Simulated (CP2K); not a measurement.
# CH5Al2NOS (SMILES [H]/N=C/[O][Al]([AlH2])[SH]) at PM6

What is the vertical electron affinity of CH5Al2NOS at PM6? 

The results are computed with CP2K 2026.2.

3 further runs of the same task are left out: 2 that didn't finish, 1 set aside as unsound or not needed.

**1. Starting point**

CH5Al2NOS has 11 atoms, charge 0, and is taken as a singlet. As SMILES, `[H]/N=C/[O][Al]([AlH2])[SH]`. The shape comes from a force field and isn't a relaxed structure. This is one conformer, not always the lowest.

Bond lengths: N1–C2 1.296 Å, C2–O3 1.423 Å, O3–Al4 1.877 Å, Al4–Al5 2.440 Å, Al4–S6 2.304 Å, N1–H7 1.024 Å, C2–H8 1.061 Å, Al5–H9 1.651 Å, Al5–H10 1.578 Å, S6–H11 1.420 Å. Some angles: N1–C2–O3 123.7°, C2–O3–Al4 123.6°, O3–Al4–Al5 124.8°, O3–Al4–S6 116.5°, Al5–Al4–S6 118.4°, N1–C2–H8 116.0°, O3–C2–H8 120.3°, C2–N1–H7 124.6°, Al4–Al5–H9 119.8°, Al4–Al5–H10 121.5°.

**2. Energy and gradient at PM6**

Contents of molecule.xyz:

```xyz
11

N      0.938100    -0.738800     1.762000
C      0.172700    -1.679300     1.303300
O     -0.541200    -1.586900     0.076000
Al    -0.451900    -0.101400    -1.067800
Al     0.729300     1.974000    -0.566600
S     -1.725700    -0.201200    -2.985600
H      1.423300    -0.770600     2.663400
H      0.142800    -2.573200     1.873200
H      1.585800     2.113300     0.837400
H      0.675500     3.211100    -1.544300
H     -2.883300     0.295900    -2.330300
```

Contents of job.inp:

```
&force_eval
 method QUICKSTEP
 &dft
  charge 0
  multiplicity 1
  &qs
   method PM6
   eps_default 1.0E-10
   &se
    &coulomb
     cutoff [angstrom] 50
     rc_range [angstrom] 0
    &end coulomb
    &exchange
     cutoff [angstrom] 50
     rc_range [angstrom] 0
    &end exchange
   &end se
  &end qs
  &poisson
   periodic NONE
   poisson_solver ANALYTIC
  &end poisson
  &scf
   scf_guess ATOMIC
   eps_scf 1.0E-06
   max_scf 100
   &diagonalization
    algorithm STANDARD
   &end diagonalization
   &mixing
    method DIRECT_P_MIXING
    alpha 0.4
   &end mixing
  &end scf
  &print
   &moments
    periodic F
    reference COM
    max_moment 1
   &end moments
   &mo ON
    energies T
    occupation_numbers T
    ndigits 6
    &each
     qs_scf 0
    &end each
    add_last NUMERIC
   &end mo
   &hirshfeld OFF
   &end hirshfeld
  &end print
 &end dft
 &subsys
  &cell
   abc [angstrom] 12.5 13.8 13.6
   periodic NONE
  &end cell
  &topology
   coord_file_name molecule.xyz
   coord_file_format XYZ
   &center_coordinates
   &end center_coordinates
  &end topology
 &end subsys
 &print
  &forces ON
  &end forces
 &end print
&end force_eval
&global
 project job
 run_type ENERGY_FORCE
 print_level MEDIUM
&end global
```

Launch:

```sh
OMP_NUM_THREADS=1 cp2k.psmp -i job.inp -o job.out
```

The program printed:

```text
CP2K| version string:                                       CP2K version 2026.2
 CP2K| Input file name                                                   job.inp

 GLOBAL| Basis set file name                                           BASIS_SET
 GLOBAL| Potential file name                                           POTENTIAL
 GLOBAL| Coordinate file name                                       molecule.xyz
 GLOBAL| Method name                                                        CP2K
 GLOBAL| Project name                                                        job
 GLOBAL| Run type                                                   ENERGY_FORCE
 GLOBAL| FFT library                                                       FFTW3
 GLOBAL| Diagonalization library                                       ScaLAPACK
 GLOBAL| Global print level                                               MEDIUM
 GLOBAL| Total number of message passing processes                             1
 GLOBAL| Number of threads for this process                                    1
 GLOBAL| CPU model name                                 Intel(R) Xeon(R) 6975P-C

 CELL| Volume [angstrom^3]:                                          2346.000000
 CELL| Vector a [angstrom]:      12.500     0.000     0.000   |a| =    12.500000
 CELL| Vector b [angstrom]:       0.000    13.800     0.000   |b| =    13.800000
 CELL| Vector c [angstrom]:       0.000     0.000    13.600   |c| =    13.600000
 CELL| Angle (b,c), alpha [degree]:                                    90.000000
 CELL| Angle (a,c), beta  [degree]:                                    90.000000
 CELL| Angle (a,b), gamma [degree]:                                    90.000000
 CELL| Numerically orthorhombic:                                             YES
 CELL| Periodicity                                                          NONE

 GENERATE|  Preliminary Number of Bonds generated:                             0
 GENERATE|  Achieved consistency in connectivity generation.

                                   2008 - 2015

 SEMIEMPIRICAL|                             Coulomb Integral cutoff/taper values
 SEMIEMPIRICAL| Cutoff [a.u.]                                             94.486
 SEMIEMPIRICAL| Taper  [a.u.]                                             94.486
 SEMIEMPIRICAL| Range  [a.u.]                                              0.000

 SEMIEMPIRICAL|                            Exchange Integral cutoff/taper values
 SEMIEMPIRICAL| Cutoff [a.u.]                                             94.486
 SEMIEMPIRICAL| Taper  [a.u.]                                             94.486
 SEMIEMPIRICAL| Range  [a.u.]                                              0.000

 ATOMIC KIND INFORMATION

  1. Atomic kind: N                                     Number of atoms:       1

     Orbital Basis Set                                           Nitrogen_STO-6G

       Number of orbital shell sets:                                           2
       Number of orbital shells:                                               2
       Number of primitive Cartesian functions:                               12
       Number of Cartesian basis functions:                                    4
       Number of spherical basis functions:                                    4
       Norm type:                                                              2

     AE Potential information for                                       Nitrogen
       Gaussian exponent of the core charge distribution:               3.555556
       Electronic configuration (s p d ...):                       2   3   0   0

  2. Atomic kind: C                                     Number of atoms:       1

     Orbital Basis Set                                             Carbon_STO-6G

       Number of orbital shell sets:                                           2
       Number of orbital shells:                                               2
       Number of primitive Cartesian functions:                               12
       Number of Cartesian basis functions:                                    4
       Number of spherical basis functions:                                    4
       Norm type:                                                              2

     AE Potential information for                                         Carbon
       Gaussian exponent of the core charge distribution:               3.373250
       Electronic configuration (s p d ...):                       2   2   0   0

  3. Atomic kind: O                                     Number of atoms:       1

     Orbital Basis Set                                             Oxygen_STO-6G

       Number of orbital shell sets:                                           2
       Number of orbital shells:                                               2
       Number of primitive Cartesian functions:                               12
       Number of Cartesian basis functions:                                    4
       Number of spherical basis functions:                                    4
       Norm type:                                                              2

     AE Potential information for                                         Oxygen
       Gaussian exponent of the core charge distribution:               3.753049
       Electronic configuration (s p d ...):                       2   4   0   0

  4. Atomic kind: Al                                    Number of atoms:       2

     Orbital Basis Set                                          Aluminium_STO-6G

[... 97 lines left out ...]
 Number of electrons:                                                         32
 Number of occupied orbitals:                                                 16
 Number of molecular orbitals:                                                16

 Number of orbital functions:                                                 44
 Number of independent orbital functions:                                     44

 SCF WAVEFUNCTION OPTIMIZATION

  Step     Update method      Time    Convergence         Total energy    Change
  ------------------------------------------------------------------------------
     1 P_Mix/Diag. 0.40E+00    0.0     0.73471039       -27.1528872430 -2.72E+01
     2 P_Mix/Diag. 0.40E+00    0.0     0.45335627       -29.5744287650 -2.42E+00
     3 P_Mix/Diag. 0.40E+00    0.0     0.27590781       -31.3095658842 -1.74E+00
     4 P_Mix/Diag. 0.40E+00    0.0     0.16656292       -32.4594351844 -1.15E+00
     5 P_Mix/Diag. 0.40E+00    0.0     0.10005589       -33.1913398448 -7.32E-01
     6 P_Mix/Diag. 0.40E+00    0.0     0.06075592       -33.6468747989 -4.56E-01
     7 DIIS/Diag.  0.53E-02    0.0     0.06948442       -33.9267410369 -2.80E-01
     8 DIIS/Diag.  0.11E-02    0.0     0.00053219       -34.3590487261 -4.32E-01
     9 DIIS/Diag.  0.12E-02    0.0     0.00322890       -34.3590509899 -2.26E-06
    10 DIIS/Diag.  0.77E-03    0.0     0.00375008       -34.3590710460 -2.01E-05
    11 DIIS/Diag.  0.53E-03    0.0     0.00117420       -34.3590760520 -5.01E-06
    12 DIIS/Diag.  0.41E-03    0.0     0.00209263       -34.3590798033 -3.75E-06
    13 DIIS/Diag.  0.28E-03    0.0     0.00149398       -34.3590817562 -1.95E-06
    14 DIIS/Diag.  0.15E-03    0.0     0.00125530       -34.3590823573 -6.01E-07
    15 DIIS/Diag.  0.37E-04    0.0     0.00035025       -34.3590825801 -2.23E-07
    16 DIIS/Diag.  0.85E-05    0.0     0.00002831       -34.3590825966 -1.65E-08
    17 DIIS/Diag.  0.65E-05    0.0     0.00002717       -34.3590825975 -9.54E-10
    18 DIIS/Diag.  0.46E-05    0.0     0.00003278       -34.3590825980 -4.62E-10
    19 DIIS/Diag.  0.25E-05    0.0     0.00001005       -34.3590825983 -2.74E-10
    20 DIIS/Diag.  0.19E-05    0.0     0.00001350       -34.3590825983 -4.51E-11
    21 DIIS/Diag.  0.10E-05    0.0     0.00000849       -34.3590825983 -3.90E-11
    22 DIIS/Diag.  0.55E-06    0.0     0.00000391       -34.3590825983 -1.42E-11
    23 DIIS/Diag.  0.32E-06    0.0     0.00000380       -34.3590825984 -3.52E-12
    24 DIIS/Diag.  0.11E-06    0.0     0.00000061       -34.3590825984 -1.83E-12

  *** SCF run converged in    24 steps ***

  Core-core repulsion energy [eV]:                           2007.43299483804049
  Core Hamiltonian energy [eV]:                             -1511.01253206546380
  Two-electron integral energy [eV]:                        -2862.75729663100492
  Electronic energy [eV]:                                   -2942.39118038096603

  Total energy [eV]:                                         -934.95818554292589

  Atomic reference energy [eV]:                               937.34564199641011
  Heat of formation [kcal/mol]:                                55.05605810422961

 MO| EIGENVALUES AND OCCUPATION NUMBERS
 MO|
 MO|  Index      Eigenvalue [a.u.]        Eigenvalue [eV]             Occupation
 MO|      1              -1.148050             -31.240039               2.000000
 MO|      2              -1.065015             -28.980525               2.000000
 MO|      3              -1.023280             -27.844867               2.000000
[... 12 lines of this table left out ...]
 MO|     16              -0.331553              -9.022018               2.000000
 MO| Sum:                                                              32.000000
 MO| E(Fermi):           -0.331553 a.u.         -9.022018 eV

 POPULATION ANALYSIS

  # Atom   Element   Kind        Atomic population                    Net charge
       1      N         1                 5.620222                     -0.620222
       2      C         2                 3.648787                      0.351213
       3      O         3                 6.542149                     -0.542149
[... 7 lines of this table left out ...]
      11      H         6                 0.783562                      0.216438
 # Total charge                          32.000000                     -0.000000

 SE_DIPOLE| Dipole type                                             non-periodic
 SE_DIPOLE| Moment [a.u.]          -0.30793473      -0.25687567      -1.05335218
 SE_DIPOLE| Moment [Debye]         -0.78269193      -0.65291276      -2.67735393
 SE_DIPOLE| Derivative [a.u.]       0.00000000       0.00000000       0.00000000

 ENERGY| Total FORCE_EVAL ( QS ) energy [hartree]            -34.359082598354021

 FORCES| Atomic forces [hartree/bohr]
 FORCES|   Atom     x               y               z               |f|
 FORCES|      1 -5.75044089E-03  2.16683330E-02 -1.75636432E-02   2.84792167E-02
 FORCES|      2  5.33238054E-03  3.50218407E-02 -2.88872954E-02   4.57103867E-02
 FORCES|      3  2.48113021E-02  2.15726316E-02  1.85875072E-02   3.77686983E-02
[... 8 lines of this table left out ...]
 FORCES| Sum    -6.41847686E-16  2.77555756E-17  1.14491749E-15
 FORCES| Total atomic force                                       1.31284991E-15

 MEMORY| Estimated peak process memory [MiB]                                 188

 -------------------------------------------------------------------------------
 ----                             MULTIGRID INFO                            ----
 -------------------------------------------------------------------------------
 total grid count     :          6162              cutoff [a.u.]            1.00

 -------------------------------------------------------------------------------
 -                                                                             -
 -                                T I M I N G                                  -
 -                                                                             -
 -------------------------------------------------------------------------------
 SUBROUTINE                       CALLS  ASD         SELF TIME        TOTAL TIME
                                MAXIMUM       AVERAGE  MAXIMUM  AVERAGE  MAXIMUM
 CP2K                                 1  1.0    0.003    0.003    0.047    0.047
 qs_forces                            1  2.0    0.000    0.000    0.039    0.039
 qs_energies                          1  3.0    0.000    0.000    0.035    0.035
 scf_env_do_scf                       1  4.0    0.000    0.000    0.033    0.033
 scf_env_do_scf_inner_loop           24  5.0    0.001    0.001    0.033    0.033
 qs_scf_new_mos                      24  6.0    0.000    0.000    0.022    0.022
 rebuild_ks_matrix                   25  6.9    0.000    0.000    0.010    0.010
 build_se_fock_matrix                25  7.9    0.000    0.000    0.010    0.010
 calculate_dm_sparse                 24  7.0    0.000    0.000    0.009    0.009
 cp_dbcsr_plus_fm_fm_t               24  8.0    0.000    0.000    0.009    0.009
 qs_ks_update_qs_env                 24  6.0    0.000    0.000    0.009    0.009
 dbcsr_multiply_generic              24  9.0    0.001    0.001    0.007    0.007
 eigensolver_simple                  24  7.0    0.000    0.000    0.006    0.006
 build_fock_matrix_coulomb           25  8.9    0.003    0.003    0.006    0.006
 cp_fm_syevd                         24  8.0    0.000    0.000    0.006    0.006
 -------------------------------------------------------------------------------

 -------------------------------------------------------------------------------
```

Run time: 0.89 s. Hardware: 1 thread of Intel Xeon 6975P-C (Granite Rapids), shared host; peak memory 0.19 GiB.

(Part 1 of 2 ends here.)
